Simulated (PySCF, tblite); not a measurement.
# C₅H₉F₃NP: infrared bands, NMR shifts and electronic excitations in gas and solvents

Aim: compute the infrared bands, NMR shifts and electronic excitations of C₅H₉F₃NP (`C/C=C/P(NC)C(F)(F)F`), and see what a dielectric continuum does where one was used.

The runs use tblite 0.8.0 and PySCF 2.14.0, with density-fitted response routines of our own; the level of theory stands in each step. All values are computed, except where a source is named. Atoms count from 0, in the outputs and in this text.

## 1. Starting geometry

19 atoms, charge 0, multiplicity 1; geometry from: force field or distance geometry start.

Bonds of the start (Å): C0–C1 1.50, C1–C2 1.33, C2–P3 1.86, P3–N4 1.71, N4–C5 1.46, P3–C6 1.78, C6–F7 1.34, C6–F8 1.33, C6–F9 1.33, C0–H10 1.09, C0–H11 1.09, C0–H12 1.09, C1–H13 1.09, C2–H14 1.08, N4–H15 1.02, C5–H16 1.09, C5–H17 1.10, C5–H18 1.10.

## 2. Geometry optimisation with GFN2-xTB

The job: settings as JSON, then the geometry in Å.

```
{"job": {"kind": "relax", "xc": "GFN2-xTB", "basis": "xTB"}, "charge": 0, "multiplicity": 1}
C      3.349300     0.319000     0.057800
C      1.906800     0.239000     0.475000
C      1.047500    -0.661400    -0.003300
P     -0.715500    -0.690100     0.598200
N     -1.133300     0.909200     0.178100
C     -2.486100     1.347100     0.500600
C     -1.518200    -1.738000    -0.601500
F     -0.951600    -2.940400    -0.474700
F     -2.808200    -1.750000    -0.272400
F     -1.301000    -1.188700    -1.788700
H      3.542100     1.311200    -0.359400
H      3.589900    -0.428900    -0.698000
H      3.991400     0.170100     0.931200
H      1.599200     0.954200     1.234600
H      1.360600    -1.373400    -0.747800
H     -0.964300     1.076800    -0.811400
H     -3.240700     0.792500    -0.049200
H     -2.685100     1.252900     1.576300
H     -2.592500     2.408300     0.247300
```

Command:

```sh
OMP_NUM_THREADS=1 python probes_run.py task.json out
```

This one command runs all jobs of the session in turn.

Output:

```text
step      E/eV     max force
  0    -949.52186    4.603
  1    -949.85745    2.467
  2    -950.09060    0.708
  3    -950.12879    0.457
  4    -950.14352    0.341
  5    -950.15150    0.256
  6    -950.15738    0.227
  7    -950.16202    0.211
  8    -950.16736    0.223
  9    -950.17148    0.178
 10    -950.17390    0.140
 11    -950.17561    0.108
 12    -950.17695    0.113
 13    -950.17797    0.063
 14    -950.17872    0.075
 15    -950.17952    0.087
 16    -950.18074    0.142
 17    -950.18236    0.144
 18    -950.18404    0.084
 19    -950.18563    0.095
 20    -950.18744    0.129
 21    -950.18977    0.196
 22    -950.19259    0.192
 23    -950.19522    0.112
 24    -950.19701    0.111
 25    -950.19843    0.105
 26    -950.20012    0.148
 27    -950.20177    0.117
 28    -950.20285    0.062
 29    -950.20342    0.048
 30    -950.20379    0.053
 31    -950.20415    0.049
 32    -950.20449    0.048
 33    -950.20479    0.048
 34    -950.20507    0.045
 35    -950.20537    0.052
 36    -950.20569    0.039
 37    -950.20601    0.039
 38    -950.20633    0.045
 39    -950.20669    0.063
 40    -950.20710    0.062
 41    -950.20753    0.048
 42    -950.20795    0.043
 43    -950.20835    0.042
 44    -950.20879    0.048
 45    -950.20932    0.054
 46    -950.20998    0.066
 47    -950.21077    0.082
 48    -950.21158    0.085
 49    -950.21233    0.078
 50    -950.21319    0.080
 51    -950.21453    0.086
 52    -950.21674    0.138
 53    -950.21932    0.222
 54    -950.21965    0.242
 55    -950.22362    0.108
 56    -950.22504    0.086
 57    -950.22609    0.086
 58    -950.22724    0.083
 59    -950.22805    0.066
 60    -950.22876    0.057
 61    -950.22915    0.054
 62    -950.22974    0.065
 63    -950.23042    0.065
 64    -950.23113    0.059
 65    -950.23171    0.066
 66    -950.23231    0.068
 67    -950.23310    0.066
 68    -950.23410    0.075
 69    -950.23491    0.114
 70    -950.23589    0.064
 71    -950.23657    0.047
 72    -950.23708    0.054
 73    -950.23777    0.058
 74    -950.23834    0.051
 75    -950.23866    0.037
 76    -950.23881    0.033
 77    -950.23897    0.032
 78    -950.23924    0.048
 79    -950.23962    0.055
 80    -950.24003    0.048
 81    -950.24039    0.054
 82    -950.24077    0.049
 83    -950.24130    0.063
 84    -950.24205    0.081
 85    -950.24290    0.072
 86    -950.24358    0.065
 87    -950.24422    0.063
 88    -950.24492    0.076
 89    -950.24556    0.099
 90    -950.24637    0.069
 91    -950.24703    0.049
 92    -950.24732    0.040
 93    -950.24774    0.039
 94    -950.24805    0.034
 95    -950.24831    0.032
 96    -950.24854    0.038
 97    -950.24877    0.035
 98    -950.24900    0.031
 99    -950.24913    0.028
100    -950.24930    0.026
101    -950.24942    0.025
102    -950.24952    0.024
103    -950.24960    0.028
104    -950.24970    0.026
105    -950.24979    0.019
106    -950.24984    0.018
107    -950.24988    0.013
108    -950.24990    0.012
109    -950.24994    0.012
110    -950.24998    0.016
111    -950.25001    0.013
112    -950.25004    0.013
113    -950.25005    0.012
114    -950.25008    0.011
115    -950.25012    0.016
116    -950.25019    0.024
117    -950.25027    0.025
118    -950.25035    0.018
119    -950.25041    0.017
120    -950.25044    0.013
121    -950.25046    0.010
```

Relaxation path: (not every step is listed)

```csv
step,energy from step 0 (eV),largest force (eV/Å)
0,0.0000,4.6033
1,-0.3356,2.4667
2,-0.5687,0.7084
3,-0.6069,0.4572
4,-0.6217,0.3412
5,-0.6296,0.2561
6,-0.6355,0.2271
7,-0.6402,0.2109
8,-0.6455,0.2226
18,-0.6622,0.0841
28,-0.6810,0.0618
38,-0.6845,0.0454
48,-0.6897,0.0846
58,-0.7054,0.0826
68,-0.7122,0.0748
78,-0.7174,0.0483
88,-0.7231,0.0760
98,-0.7271,0.0312
108,-0.7280,0.0121
116,-0.7283,0.0236
117,-0.7284,0.0247
118,-0.7285,0.0185
119,-0.7286,0.0166
120,-0.7286,0.0130
121,-0.7286,0.0100
```

Distances of close pairs at the start and the end, largest changes first:

```csv
bond,before (Å),after (Å),change (Å)
P3–C6,1.784,1.929,+0.145
C2–P3,1.863,1.815,-0.048
P3–N4,1.706,1.677,-0.028
C6–F9,1.326,1.351,+0.025
C0–C1,1.504,1.488,-0.015
C6–F8,1.331,1.344,+0.012
C5–H17,1.098,1.089,-0.009
C5–H16,1.086,1.094,+0.008
```

The end geometry stands in the next job.

## 3. Infrared spectrum with GFN2-xTB

The job: settings as JSON, then the geometry in Å.

```
{"job": {"kind": "ir", "xc": "GFN2-xTB", "basis": "xTB"}, "charge": 0, "multiplicity": 1}
C      3.209152     0.285481    -0.037104
C      1.760425     0.308158     0.303626
C      0.967436    -0.755976     0.295866
P     -0.778202    -0.714187     0.789436
N     -1.171135     0.842900     0.304822
C     -2.456534     1.425636     0.660181
C     -1.326400    -1.726934    -0.758131
F     -0.790649    -2.949926    -0.833476
F     -2.661490    -1.876390    -0.787188
F     -0.997065    -1.088488    -1.902103
H      3.408984     0.958502    -0.870668
H      3.537973    -0.716007    -0.303521
H      3.793000     0.636891     0.813602
H      1.352865     1.275206     0.570057
H      1.357129    -1.743550     0.078719
H     -0.867156     1.100467    -0.630834
H     -3.260358     1.141922    -0.024875
H     -2.722975     1.092931     1.661874
H     -2.364803     2.512615     0.662255
```

Output:

```text
mode    cm-1     km/mol
  1      39.8      0.14
  2      62.3      0.80
  3      71.2      2.71
  4     109.0      0.57
  5     116.6      0.52
  6     152.4      4.58
  7     172.8      1.67
  8     185.4      0.07
  9     213.2      0.52
 10     241.7      8.31
 11     276.5      2.25
 12     295.4      3.47
 13     325.2      8.84
 14     419.6     37.96
 15     454.1     19.18
 16     470.0      3.24
 17     483.1      3.56
 18     568.6    122.52
 19     648.4      7.31
 20     699.7      3.55
 21     777.5      5.64
 22     821.1     66.50
 23     982.4     15.63
 24     992.3     30.44
 25    1023.3    225.76
 26    1031.9      0.31
 27    1055.2    185.37
 28    1065.8     17.51
 29    1091.0    168.57
 30    1103.7     63.36
 31    1108.1      9.74
 32    1122.7     36.42
 33    1212.3      1.07
 34    1275.8      4.87
 35    1307.2     31.14
 36    1397.1      6.42
 37    1415.8      0.28
 38    1468.4      6.34
 39    1474.2     13.73
 40    1475.2      7.28
 41    1492.5      4.26
 42    1676.2     46.01
 43    2948.2     36.63
 44    2995.2     33.99
 45    2999.2     17.45
 46    3013.8     20.56
 47    3027.6     12.19
 48    3034.6      4.96
 49    3041.4      4.72
 50    3057.8     42.14
 51    3316.0      6.02
```

The strongest bands and the atoms that carry them (share of the mass-weighted mode):

```
cm⁻¹  km/mol                                 atoms
 569   122.5                     H15 63 %, N4 21 %
 821    66.5            P3 32 %, N4 28 %, H15 11 %
1023   225.8                      C6 70 %, F9 22 %
1055   185.4                      C6 68 %, F8 20 %
1091   168.6                      C6 66 %, F7 22 %
1104    63.4  H18 26 %, C5 22 %, N4 19 %, H16 15 %
1676    46.0                      C1 53 %, C2 41 %
3058    42.1                    H13 71 %, H11 19 %
```

## 4. Optimising the geometry at PBE0-D3(BJ)/def2-SVP

The job: settings as JSON, then the geometry in Å.

```
{"job": {"xc": "PBE0", "basis": "def2-SVP", "d3": "d3bj", "grid": 1, "shake": 0.01, "kind": "geom"}, "charge": 0, "multiplicity": 1}
C      3.229560     0.259920    -0.032920
C      1.754750     0.303630     0.301470
C      0.947240    -0.758300     0.287210
P     -0.744970    -0.711930     0.785910
N     -1.173950     0.836220     0.294270
C     -2.460440     1.430460     0.657800
C     -1.316820    -1.728930    -0.757890
F     -0.775190    -2.944470    -0.838530
F     -2.663320    -1.870980    -0.767840
F     -0.999760    -1.090920    -1.892080
H      3.400120     0.955580    -0.861840
H      3.543780    -0.715090    -0.296820
H      3.764720     0.647100     0.804010
H      1.336180     1.277970     0.577060
H      1.352680    -1.754310     0.078980
H     -0.867680     1.114520    -0.623360
H     -3.258420     1.153040    -0.026930
H     -2.732230     1.098770     1.667700
H     -2.366950     2.504790     0.664550
```

Output:

```text
step   0  E = -890.35241831  max force = 0.041189
step   1  E = -890.35860766  max force = 0.005121
step   2  E = -890.35891637  max force = 0.002270
step   3  E = -890.35889198  max force = 0.003710
step   4  E = -890.35900366  max force = 0.000520
step   5  E = -890.35901737  max force = 0.000312
optimisation converged
```

Run time: 2.2 min. Hardware: 1 thread of Arm Neoverse V1, shared host; peak memory 0.83 GiB.

Step by step:

| step | energy from step 0 (eV) | largest force component (eV/Å) |
| --- | --- | --- |
| 0 | 0.0000 | 2.1180 |
| 1 | -0.1684 | 0.2633 |
| 2 | -0.1768 | 0.1167 |
| 3 | -0.1762 | 0.1908 |
| 4 | -0.1792 | 0.0267 |
| 5 | -0.1796 | 0.0160 |

Close pairs (by a distance rule), those that changed most:

```csv
bond,before (Å),after (Å),change (Å)
C2–P3,1.765,1.812,+0.047
C0–H11,1.058,1.099,+0.042
C0–H12,1.066,1.103,+0.037
P3–C6,1.935,1.899,-0.036
C5–H18,1.078,1.102,+0.023
C0–C1,1.513,1.491,-0.022
C5–H16,1.087,1.105,+0.018
P3–N4,1.680,1.696,+0.016
```

The end geometry stands in the next job.

```csv
at the end point,value
point group (found at 0.08 Å tolerance),C1
"rotational constants (GHz, main isotopes)","1.394, 0.826, 0.609"
dipole moment (D),2.57
```

## 5. Nuclear shieldings: PBE0/pcSseg-1

The job: settings as JSON, then the geometry in Å.

```
{"job": {"kind": "nmr", "xc": "PBE0", "basis": "pcSseg-1"}, "charge": 0, "multiplicity": 1}
C      3.251329     0.238317    -0.071210
C      1.790290     0.278676     0.223383
C      0.978587    -0.785308     0.249506
P     -0.770207    -0.733750     0.721298
N     -1.184610     0.854639     0.294467
C     -2.416032     1.445067     0.772502
C     -1.413086    -1.683199    -0.791979
F     -0.937855    -2.933098    -0.825701
F     -2.749889    -1.752464    -0.751213
F     -1.091754    -1.100209    -1.956194
H      3.495474     0.873287    -0.939135
H      3.600953    -0.782775    -0.280638
H      3.833104     0.636086     0.777368
H      1.355970     1.263288     0.441015
H      1.378470    -1.789219     0.057411
H     -0.916500     1.138187    -0.645947
H     -3.302794     1.174820     0.170385
H     -2.602686     1.110172     1.803740
H     -2.333198     2.543314     0.790687
```

With the program's defaults for keys left out, this is: GIAO PBE0/pcSseg-1 NMR shielding, non-relativistic, gas phase.

Output:

```text
coarse grid: 16960 points
cycle   1  E = -890.5676856253  dE =  1.320e+00  |g| = 9.173e-01  |ddm| = 3.902e+00
cycle   2  E = -890.3849062499  dE =  1.828e-01  |g| = 1.405e+00  |ddm| = 1.342e+00
cycle   3  E = -890.7190525616  dE = -3.341e-01  |g| = 8.978e-02  |ddm| = 9.074e-01
cycle   4  E = -890.7199541589  dE = -9.016e-04  |g| = 6.859e-02  |ddm| = 1.469e-01
cycle   5  E = -890.7210495114  dE = -1.095e-03  |g| = 1.595e-02  |ddm| = 6.359e-02
cycle   6  E = -890.7211077309  dE = -5.822e-05  |g| = 4.107e-03  |ddm| = 1.524e-02
cycle   7  E = -890.7211115079  dE = -3.777e-06  |g| = 1.055e-03  |ddm| = 4.028e-03
final grid: 162120 points
cycle   8  E = -890.7962139582  dE = -5.128e-05  |g| = 9.388e-03  |ddm| = 3.300e-02
cycle   9  E = -890.7962032789  dE =  1.068e-05  |g| = 1.177e-02  |ddm| = 1.644e-02
cycle  10  E = -890.7962348602  dE = -3.158e-05  |g| = 1.398e-03  |ddm| = 9.857e-03
cycle  11  E = -890.7962352923  dE = -4.321e-07  |g| = 3.794e-04  |ddm| = 1.441e-03
cycle  12  E = -890.7962353233  dE = -3.094e-08  |g| = 1.450e-04  |ddm| = 3.826e-04
cycle  13  E = -890.7962353269  dE = -3.630e-09  |g| = 2.979e-05  |ddm| = 1.083e-04
cycle  14  E = -890.7962353271  dE = -1.812e-10  |g| = 8.903e-06  |ddm| = 3.594e-05
converged SCF energy = -890.7962353271

GIAO shielding tensors (ppm)
atom      isotropic    diamagn.    paramagn.     s11        s22        s33       span
  0 C      160.794     246.221     -85.428    145.375    153.060    183.946     38.571
  1 C       38.582     257.799    -219.217    -83.718     30.457    169.008    252.725
  2 C       52.096     266.168    -214.072    -51.347     69.398    138.237    189.585
  3 P      284.467     967.322    -682.855    218.461    286.740    348.199    129.739
  4 N      233.234     328.594     -95.360    192.135    228.980    278.587     86.452
  5 C      149.455     240.369     -90.914    128.513    134.135    185.717     57.204
  6 C       49.105     255.045    -205.939     40.247     49.658     57.411     17.164
  7 F      260.955     475.223    -214.268    178.565    272.896    331.404    152.839
  8 F      251.878     473.144    -221.266    171.448    249.483    334.704    163.257
  9 F      265.366     478.585    -213.219    177.424    272.253    346.421    168.997
 10 H       29.242      27.938       1.304     25.397     27.239     35.091      9.694
 11 H       29.303      28.437       0.866     25.452     28.982     33.474      8.022
 12 H       29.221      26.616       2.605     25.449     26.762     35.451     10.002
 13 H       25.000      35.098     -10.097     21.571     22.184     31.247      9.676
 14 H       25.327      33.882      -8.555     22.787     24.193     29.002      6.215
 15 H       30.341      37.352      -7.011     22.688     29.673     38.663     15.975
 16 H       28.320      27.123       1.196     22.468     27.210     35.281     12.813
 17 H       28.526      27.596       0.930     24.825     26.165     34.589      9.764
 18 H       28.264      27.297       0.968     22.874     26.071     35.848     12.974
```

Run time: 48 s. Hardware: 1 thread of Arm Neoverse V1, shared host; peak memory 1 GiB.

Shifts follow as δ = σ(reference) − σ, with reference shieldings (ppm) from runs at the same level and on the same kind of geometry: ¹H TMS 31.27, ¹³C TMS 184.4, ¹⁹F CFCl3 177.2, ¹⁵N NH3 265.7, ³¹P H3PO4 310.1. The references are single molecules in the gas phase, so shifts against H2O, NH3, PH3, H3PO4 or CFCl3 are not on the usual liquid scales and can be off by tens of ppm. Atoms listed in one row are averaged.

```csv
atoms,environment,σ (ppm),δ (ppm),δ scaled to CDCl3
C1,alkene CH,38.6,145.8,141.1
C6,CF3 carbon,49.1,135.3,130.9
C2,alkene CH,52.1,132.3,128.0
C5,methyl carbon bonded to N,149.5,35.0,33.4
C0,allylic methyl carbon,160.8,23.6,22.4
H13,hydrogen on an alkene CH,25.00,6.27,6.16
H14,hydrogen on an alkene CH,25.33,5.94,5.85
"H16, H17, H18",hydrogen on a methyl carbon bonded to N,28.37,2.90,2.96
"H10, H11, H12",hydrogen on an allylic methyl carbon,29.26,2.01,2.12
H15,"hydrogen on a nitrogen bonded to C, P",30.34,0.93,–
P3,"phosphorus bonded to 2 C, N",284.5,25.7,–
N4,"nitrogen bonded to C, P, H",233.2,32.4,–
"F7, F8, F9",fluorine of a CF3 group,259.4,-82.2,–
```

The scaled column applies a straight-line fit of computed shieldings to shifts measured in CDCl3, and one for carbons that bear F (root-mean-square error 0.21 ppm for H, 2.0 ppm for C).

The run also stored atomic charges by several schemes (e):

```csv
atoms,Mulliken,IAO,Hirshfeld,ESP fit
C0,-0.23,-0.41,-0.11,-0.54
C1,-0.20,-0.12,-0.03,0.12
C2,-0.43,-0.39,-0.12,-0.25
P3,0.65,0.65,0.17,-0.14
N4,-0.69,-0.60,-0.19,-0.20
C5,-0.10,-0.30,-0.07,-0.21
C6,0.60,0.60,0.19,0.44
"F7, F8, F9",-0.27,-0.28,-0.10,-0.16
```

Mayer bond orders: C0–C1 1.06, C1–C2 1.86, C2–P3 0.95, P3–N4 0.99, N4–C5 0.96, P3–C6 0.85, C6–F7 0.98, C6–F8 0.98, C6–F9 0.97.

## 6. Excited states and response: wB97X-D/def2-SVPD

The job, as its differences from that of step 5:

```diff
@@ -1,2 +1,2 @@
-{"job": {"kind": "nmr", "xc": "PBE0", "basis": "pcSseg-1"}, "charge": 0, "multiplicity": 1}
+{"job": {"kind": "uv", "xc": "wB97X-D", "basis": "def2-SVPD", "ip": true}, "charge": 0, "multiplicity": 1}
 C      3.251329     0.238317    -0.071210
```

Method: TDDFT wB97X-D/def2-SVPD, vertical, gas phase, core orbitals frozen in the response.

Output:

```text
coarse grid: 16960 points
cycle   1  E = -890.6397472181  dE =  1.452e+00  |g| = 9.163e-01  |ddm| = 6.168e+00
cycle   2  E = -890.6142389161  dE =  2.551e-02  |g| = 1.075e+00  |ddm| = 2.018e+00
cycle   3  E = -890.8059424992  dE = -1.917e-01  |g| = 5.294e-02  |ddm| = 1.044e+00
cycle   4  E = -890.8065560189  dE = -6.135e-04  |g| = 3.185e-02  |ddm| = 1.433e-01
cycle   5  E = -890.8067963754  dE = -2.404e-04  |g| = 9.013e-03  |ddm| = 6.148e-02
cycle   6  E = -890.8068188825  dE = -2.251e-05  |g| = 2.835e-03  |ddm| = 2.169e-02
cycle   7  E = -890.8068214524  dE = -2.570e-06  |g| = 6.588e-04  |ddm| = 8.457e-03
final grid: 162120 points
cycle   8  E = -890.9177110740  dE = -1.646e-04  |g| = 8.669e-03  |ddm| = 1.925e-01
cycle   9  E = -890.9177149764  dE = -3.902e-06  |g| = 8.773e-03  |ddm| = 2.667e-02
cycle  10  E = -890.9177273522  dE = -1.238e-05  |g| = 7.359e-04  |ddm| = 8.337e-03
cycle  11  E = -890.9177274819  dE = -1.297e-07  |g| = 4.649e-04  |ddm| = 2.641e-03
cycle  12  E = -890.9177275328  dE = -5.090e-08  |g| = 6.292e-05  |ddm| = 1.023e-03
cycle  13  E = -890.9177275342  dE = -1.393e-09  |g| = 3.741e-05  |ddm| = 2.706e-04
cycle  14  E = -890.9177275346  dE = -3.638e-10  |g| = 1.073e-05  |ddm| = 1.036e-04
converged SCF energy = -890.9177275346

Static polarisability (au): isotropic 99.369, principal 77.766 97.624 122.717

Singlet excitations
state   eV       nm        f      main configurations
  1   5.9886    207.0   0.14220   H->L 0.70, H->L+1 0.18
  2   6.2506    198.4   0.23226   H->L+1 0.34, H->L 0.24, H-1->L 0.24
  3   6.4536    192.1   0.03755   H-1->L 0.58, H->L+1 0.30
  4   6.7413    183.9   0.03020   H-1->L+1 0.76, H-1->L 0.10
  5   7.0383    176.2   0.00852   H->L+2 0.53, H->L+5 0.18, H->L+4 0.11
  6   7.3305    169.1   0.04433   H-2->L 0.25, H->L+3 0.20, H-1->L+3 0.18
  7   7.4924    165.5   0.10278   H-2->L 0.46, H->L+3 0.20
  8   7.6729    161.6   0.02773   H-1->L+3 0.28, H->L+5 0.12, H->L+3 0.09
  9   7.7837    159.3   0.03012   H->L+4 0.30, H->L+6 0.28, H->L+5 0.13
 10   7.8658    157.6   0.04600   H-1->L+2 0.16, H-1->L+5 0.16, H->L+4 0.15

Triplet excitations (Tamm-Dancoff, eV): 4.1266 5.3412 5.8061 6.0522
Vertical ionisation energy (delta-SCF) = 8.7938 eV
```

Run time: 7 min. Hardware: 1 thread of Arm Neoverse V1, shared host; peak memory 1.4 GiB.

The orbitals next to the gap, with their largest atomic shares:

| orbital | eV | atoms |
| --- | --- | --- |
| HOMO−3 | -11.75 | C2 17 %, C1 16 %, P3 15 % |
| HOMO−2 | -10.46 | C2 30 %, P3 27 %, C1 16 % |
| HOMO−1 | -9.34 | N4 49 %, C5 11 %, P3 10 % |
| HOMO | -8.68 | P3 32 %, C1 15 %, C2 15 % |
| LUMO | 1.40 | C1 30 %, C2 27 %, P3 14 % |
| LUMO+1 | 1.97 | P3 24 %, C5 10 %, H15 9 % |
| LUMO+2 | 2.47 | C0 23 %, C2 9 %, H11 8 % |

With each of the 10 states as a Gaussian band of 0.4 eV half-width at 1/e, the curve within the window shown has maxima at 200 nm (ε 15,000), 164 nm (ε 8,400) L/(mol cm). Beyond the last state computed it falls off for lack of states. The curve at chosen wavelengths:

nm, ε (L/mol/cm) and a bar:
```
      152       2064 ###
      155       3987 #######
      158       6107 ############
      161       7751 ###############
      164       8385 ################
      168       7480 ##############
      171       5998 ###########
      174       4543 ########
      177       3648 ######
      180       3581 ######
      183       4408 ########
      186       6063 ###########
      189       8338 ################
      193      11635 #######################
      196      13628 ############################
      199      14708 ##############################
      202      14673 ##############################
      205      13599 ############################
      208      11770 ########################
      211       9559 ###################
      214       7315 ##############
      218       4695 #########
      221       3168 #####
      224       2035 ###
      227       1247 #
      230        732
```

Ground-state properties from the same run:

| property | computed |
| --- | --- |
| dipole moment (D) | 2.84 |
| polarisability (Å³) | 14.72 |
| HOMO–LUMO gap (eV) | 10.09 |
| −ε(HOMO) (eV) | 8.68 |

(Continued in part 2 of 2.)
